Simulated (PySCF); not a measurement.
# C7H14NP: vibronic structure

Wanted: vibronic structure for C7H14NP (`CCC[P@@]1(=N)C=C1CC`).

Computed with PySCF 2.14.0 and routines of our own; the level stands in each step. Atoms count from 0.

## 1. The system as given

23 atoms, charge 0, multiplicity 1; geometry from: GFN2-xTB.

## 2. Vibronic structure: TDA B3LYP/def2-SV(P)

The job: settings as JSON, then the geometry in Å.

```
{"job": {"kind": "vib", "xc": "B3LYP", "basis": "def2-SV(P)", "tda": true}, "charge": 0, "multiplicity": 1}
C     -3.216604    -0.860796    -0.848140
C     -1.824292    -0.255910    -0.725559
C     -1.720800     0.667510     0.484878
P     -0.092696     1.492994     0.522488
N     -0.292915     2.986357     0.116956
C      1.102027     0.645776     1.588425
C      1.270726     0.316661     0.290455
C      2.219045    -0.462170    -0.534822
C      3.236961    -1.207642     0.322953
H     -3.961000    -0.078240    -0.974220
H     -3.465230    -1.429614     0.045635
H     -3.269289    -1.526534    -1.706433
H     -1.585833     0.315608    -1.626124
H     -1.084615    -1.054696    -0.631131
H     -1.870712     0.111424     1.412965
H     -2.447530     1.478861     0.424764
H      0.546110     3.549368     0.090740
H      1.595032     0.454986     2.523256
H      2.730087     0.226781    -1.215697
H      1.661313    -1.166725    -1.159295
H      3.919672    -1.773948    -0.305973
H      3.815320    -0.505970     0.919356
H      2.730473    -1.897096     0.994600
```

With the program's defaults for keys left out, this is: TDA B3LYP/def2-SV(P) vertical-gradient vibronic structure (displaced harmonic oscillators, Condon), gas phase.

On the command line:

```
> OMP_NUM_THREADS=1 python excited_run.py task.json out
```

The driver reads the jobs from task.json and runs them one after another.

Log:

```text
final grid: 82400 points
cycle   1  E = -670.6857734753  dE =  1.150e+00  |g| = 7.293e-01  |ddm| = 4.882e+00
cycle   2  E = -670.4115586942  dE =  2.742e-01  |g| = 1.266e+00  |ddm| = 2.865e+00
cycle   3  E = -670.7965871331  dE = -3.850e-01  |g| = 2.913e-01  |ddm| = 2.267e+00
cycle   4  E = -670.8196980294  dE = -2.311e-02  |g| = 4.553e-02  |ddm| = 4.444e-01
cycle   5  E = -670.8201342751  dE = -4.362e-04  |g| = 2.020e-02  |ddm| = 8.239e-02
cycle   6  E = -670.8202439731  dE = -1.097e-04  |g| = 3.954e-03  |ddm| = 3.495e-02
cycle   7  E = -670.8202474775  dE = -3.504e-06  |g| = 1.798e-03  |ddm| = 6.697e-03
cycle   8  E = -670.8202482873  dE = -8.098e-07  |g| = 4.698e-04  |ddm| = 2.612e-03
cycle   9  E = -670.8202483361  dE = -4.883e-08  |g| = 1.897e-04  |ddm| = 7.196e-04
cycle  10  E = -670.8202483456  dE = -9.467e-09  |g| = 3.015e-05  |ddm| = 2.573e-04
cycle  11  E = -670.8202483459  dE = -2.490e-10  |g| = 1.056e-05  |ddm| = 5.966e-05
converged SCF energy = -670.8202483459

Singlet excitations (eV, f): 4.248 (0.0055)  5.507 (0.0010)  5.641 (0.0029)  6.305 (0.0223)  6.494 (0.0080)  6.733 (0.0073)

State S1  4.2476 eV  f = 0.00548  H->L 0.98
  relaxed dipole 0.707 D, largest gradient of the excitation energy 0.0824 Eh/bohr
  mode    cm-1        S   lambda/meV  Raman
   16    652.0    1.4155     114.4   1.000
   35   1215.9    0.3173      47.8   0.780
   49   1644.9    0.2071      42.2   0.931
   15    461.3    0.6650      38.0   0.235
   33   1193.1    0.2405      35.6   0.569
   28   1055.9    0.2707      35.4   0.502
    9    235.9    1.1685      34.2   0.108
   29   1064.1    0.2354      31.1   0.443
   12    336.8    0.7168      29.9   0.135
   14    396.4    0.5756      28.3   0.150
   18    721.6    0.3082      27.6   0.267
   10    252.0    0.7910      24.7   0.084
  reorganisation energy 0.6709 eV, total S 10.884, 0-0 3.5767 eV
  absorption maximum 4.203 eV, width 0.630 eV

State S4  6.3048 eV  f = 0.02227  H->L+2 0.58, H->L+1 0.09, H->L+4 0.08
  relaxed dipole 4.272 D, largest gradient of the excitation energy 0.0645 Eh/bohr
  mode    cm-1        S   lambda/meV  Raman
   17    681.9    1.5279     129.2   1.000
   10    252.0    3.4566     108.0   0.309
   20    793.4    0.8593      84.5   0.761
    5    137.5    3.6468      62.2   0.097
   35   1215.9    0.3426      51.6   0.713
   25    958.8    0.4343      51.6   0.562
   13    343.6    1.2064      51.4   0.200
   15    461.3    0.8278      47.4   0.248
    6    176.5    1.5495      33.9   0.068
   14    396.4    0.5257      25.8   0.116
   12    336.8    0.4857      20.3   0.078
   33   1193.1    0.1077      15.9   0.216
  reorganisation energy 0.7605 eV, total S 16.163, 0-0 5.5443 eV
  absorption maximum 6.266 eV, width 0.610 eV

State T1  3.8112 eV  f = 0.00000  H->L 0.97
  relaxed dipole 0.745 D, largest gradient of the excitation energy 0.0609 Eh/bohr
  mode    cm-1        S   lambda/meV  Raman
   16    652.0    1.4684     118.7   0.998
   49   1644.9    0.2311      47.1   1.000
   28   1055.9    0.3137      41.1   0.559
    5    137.5    2.3902      40.7   0.072
    9    235.9    0.9897      29.0   0.088
   15    461.3    0.4673      26.7   0.159
   29   1064.1    0.1952      25.8   0.353
   35   1215.9    0.1680      25.3   0.397
   12    336.8    0.5539      23.1   0.100
   10    252.0    0.7155      22.4   0.073
   33   1193.1    0.1289      19.1   0.294
   38   1319.1    0.0913      14.9   0.254
  reorganisation energy 0.5698 eV, total S 10.525, 0-0 3.2414 eV
  absorption maximum 3.763 eV, width 0.576 eV
```

Wall time 31 s (1 thread of Arm Neoverse V2, shared host); peak memory 0.95 GiB.

## 3. Vibronic structure: TDA PBE/def2-SV(P)

The job, as its differences from that of step 2:

```diff
@@ -1,2 +1,2 @@
-{"job": {"kind": "vib", "xc": "B3LYP", "basis": "def2-SV(P)", "tda": true}, "charge": 0, "multiplicity": 1}
+{"job": {"kind": "vib", "xc": "PBE", "basis": "def2-SV(P)", "tda": true, "fwhm_ev": 0.01, "grid": 2, "nbright": 1}, "charge": 0, "multiplicity": 1}
 C     -3.216604    -0.860796    -0.848140
```

With the program's defaults for keys left out, this is: TDA PBE/def2-SV(P) vertical-gradient vibronic structure (displaced harmonic oscillators, Condon), gas phase.

Log:

```text
coarse grid: 18968 points
cycle   1  E = -669.8897246181  dE =  9.460e-01  |g| = 8.731e-01  |ddm| = 4.969e+00
cycle   2  E = -669.1819434178  dE =  7.078e-01  |g| = 1.818e+00  |ddm| = 4.193e+00
cycle   3  E = -669.9915992707  dE = -8.097e-01  |g| = 5.767e-01  |ddm| = 3.794e+00
cycle   4  E = -670.0867253285  dE = -9.513e-02  |g| = 7.078e-02  |ddm| = 8.970e-01
cycle   5  E = -670.0873034825  dE = -5.782e-04  |g| = 5.272e-02  |ddm| = 1.700e-01
cycle   6  E = -670.0880437896  dE = -7.403e-04  |g| = 1.120e-02  |ddm| = 9.271e-02
cycle   7  E = -670.0880788509  dE = -3.506e-05  |g| = 4.290e-03  |ddm| = 1.923e-02
cycle   8  E = -670.0880834704  dE = -4.619e-06  |g| = 1.232e-03  |ddm| = 6.363e-03
final grid: 176584 points
cycle   9  E = -670.1990378195  dE = -4.740e-06  |g| = 1.804e-02  |ddm| = 4.620e-02
cycle  10  E = -670.1988884012  dE =  1.494e-04  |g| = 2.979e-02  |ddm| = 5.367e-02
cycle  11  E = -670.1991150733  dE = -2.267e-04  |g| = 5.996e-03  |ddm| = 3.749e-02
cycle  12  E = -670.1991247409  dE = -9.668e-06  |g| = 8.410e-04  |ddm| = 7.737e-03
cycle  13  E = -670.1991249320  dE = -1.911e-07  |g| = 1.787e-04  |ddm| = 1.511e-03
cycle  14  E = -670.1991249396  dE = -7.620e-09  |g| = 7.011e-05  |ddm| = 3.339e-04
cycle  15  E = -670.1991249407  dE = -1.091e-09  |g| = 3.217e-05  |ddm| = 1.403e-04
cycle  16  E = -670.1991249410  dE = -2.447e-10  |g| = 1.116e-05  |ddm| = 5.536e-05
converged SCF energy = -670.1991249410

Singlet excitations (eV, f): 3.704 (0.0043)  4.678 (0.0014)  5.139 (0.0022)  5.752 (0.0111)  5.939 (0.0001)  6.114 (0.0030)

State S1  3.7037 eV  f = 0.00426  H->L 0.99
  relaxed dipole 1.004 D, largest gradient of the excitation energy 0.1081 Eh/bohr
  mode    cm-1        S   lambda/meV  Raman
   16    652.0    1.1754      95.0   0.587
   35   1215.9    0.5758      86.8   1.000
   33   1193.1    0.4581      67.8   0.766
   15    461.3    0.8355      47.8   0.209
   18    721.6    0.4980      44.6   0.305
   49   1644.9    0.2036      41.5   0.647
   34   1210.5    0.2389      35.8   0.411
   28   1055.9    0.2559      33.5   0.335
   12    336.8    0.8010      33.5   0.107
   29   1064.1    0.2352      31.0   0.313
   14    396.4    0.6209      30.5   0.115
    9    235.9    0.9529      27.9   0.062
  reorganisation energy 0.7572 eV, total S 10.763, 0-0 2.9465 eV
  absorption maximum 3.662 eV, width 0.692 eV

State S4  5.7523 eV  f = 0.01111  H->L+2 0.57, H->L+4 0.33
  relaxed dipole 5.826 D, largest gradient of the excitation energy 0.0587 Eh/bohr
  mode    cm-1        S   lambda/meV  Raman
   10    252.0    2.5918      81.0   0.317
   25    958.8    0.4726      56.2   0.836
    5    137.5    3.2750      55.8   0.119
   14    396.4    1.0954      53.8   0.331
   15    461.3    0.9373      53.6   0.384
   35   1215.9    0.3517      53.0   1.000
   17    681.9    0.5439      46.0   0.486
   20    793.4    0.3191      31.4   0.386
    6    176.5    1.1266      24.7   0.068
   31   1099.6    0.1592      21.7   0.370
   12    336.8    0.3195      13.3   0.070
    9    235.9    0.4479      13.1   0.048
  reorganisation energy 0.5855 eV, total S 12.763, 0-0 5.1668 eV
  absorption maximum 5.705 eV, width 0.542 eV

State T1  3.3156 eV  f = 0.00000  H->L 0.99
  relaxed dipole 0.981 D, largest gradient of the excitation energy 0.0870 Eh/bohr
  mode    cm-1        S   lambda/meV  Raman
   16    652.0    1.3020     105.2   0.938
   35   1215.9    0.3607      54.4   0.904
   49   1644.9    0.2180      44.5   1.000
   33   1193.1    0.2921      43.2   0.705
   28   1055.9    0.3034      39.7   0.573
   15    461.3    0.6077      34.8   0.219
    5    137.5    1.7829      30.4   0.057
   12    336.8    0.6781      28.3   0.130
   29   1064.1    0.2014      26.6   0.387
    9    235.9    0.8829      25.8   0.083
   34   1210.5    0.1593      23.9   0.396
   10    252.0    0.7245      22.6   0.078
  reorganisation energy 0.6303 eV, total S 10.225, 0-0 2.6853 eV
  absorption maximum 3.271 eV, width 0.624 eV
```

It took 74 s on 1 thread of Arm Neoverse V2, shared host; peak memory 0.8 GiB.

## 4. What came out

| quantity | value |
| --- | --- |
| S1: vertical, reorganisation, 0-0, total S (step 2, TDA B3LYP/def2-SV(P), modes from GFN2-xTB) | 4.25, 0.67, 3.58 eV; 10.9 |
| S4: vertical, reorganisation, 0-0, total S (step 2, TDA B3LYP/def2-SV(P), modes from GFN2-xTB) | 6.30, 0.76, 5.54 eV; 16.2 |
| T1: vertical, reorganisation, 0-0, total S (step 2, TDA B3LYP/def2-SV(P), modes from GFN2-xTB) | 3.81, 0.57, 3.24 eV; 10.5 |
| S1: vertical, reorganisation, 0-0, total S (step 3, TDA PBE/def2-SV(P), modes from GFN2-xTB) | 3.70, 0.76, 2.95 eV; 10.8 |
| S4: vertical, reorganisation, 0-0, total S (step 3, TDA PBE/def2-SV(P), modes from GFN2-xTB) | 5.75, 0.59, 5.17 eV; 12.8 |
| T1: vertical, reorganisation, 0-0, total S (step 3, TDA PBE/def2-SV(P), modes from GFN2-xTB) | 3.32, 0.63, 2.69 eV; 10.2 |

In words: Where the total S runs above about 15, the geometry moves far on excitation and the harmonic model is stretched, so its 0-0 value is in doubt. The vibronic model keeps the ground-state modes (from xTB) and shifts them along the gradient alone, so it can miss much of the relaxation that a full optimisation finds.
